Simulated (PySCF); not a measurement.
# C3H9BO: the cost of one run

Programs: PySCF 2.14.0, with density-fitted response routines of our own. Each step states its level of theory. These are calculated values for one molecule in the gas phase, unless marked as measured. Atoms count from 0, in the outputs and in this text.

### 1 The starting structure

14 atoms, charge 0, multiplicity 1; geometry from: GFN2-xTB. The atoms were then displaced at random by about 0.01 Å, so the start is not that level's minimum.

Bonds of the start (Å): B0–C1 1.60, C1–C2 1.54, C2–O3 1.38, O3–C4 1.44, B0–H5 1.14, B0–H6 1.17, C1–H7 1.10, C1–H8 1.12, C2–H9 1.11, C2–H10 1.08, C4–H11 1.09, C4–H12 1.10, C4–H13 1.10.

### 2 Relaxing the molecule at PBE0-D3(BJ)/def2-SVP

Job settings and geometry (Å):

```
{"job": {"xc": "PBE0", "basis": "def2-SVP", "d3": "d3bj", "grid": 1, "shake": 0.01, "kind": "geom"}, "charge": 0, "multiplicity": 1}
B      2.569280    -0.229090     0.011260
C      1.189170     0.526470     0.278520
C     -0.099710    -0.200900    -0.138090
O     -1.162150     0.580690     0.254810
C     -2.423270    -0.021330    -0.082170
H      2.570940    -1.261170    -0.482120
H      3.557140     0.325290     0.300890
H      1.210770     1.516180    -0.212130
H      1.114000     0.771270     1.366410
H     -0.132610    -1.189080     0.364690
H     -0.107040    -0.359860    -1.210640
H     -3.194890     0.665890     0.272480
H     -2.540080    -0.156160    -1.165110
H     -2.558710    -0.983290     0.433440
```

On the command line:

```
$ OMP_NUM_THREADS=1 python probes_run.py task.json out
```

One launch serves the whole session: the jobs run in the order shown.

Q: Estimate the wall time and peak memory of this first job on 1 thread of Arm Neoverse V1, shared host.

About 34 s, with a peak of 0.47 GiB.
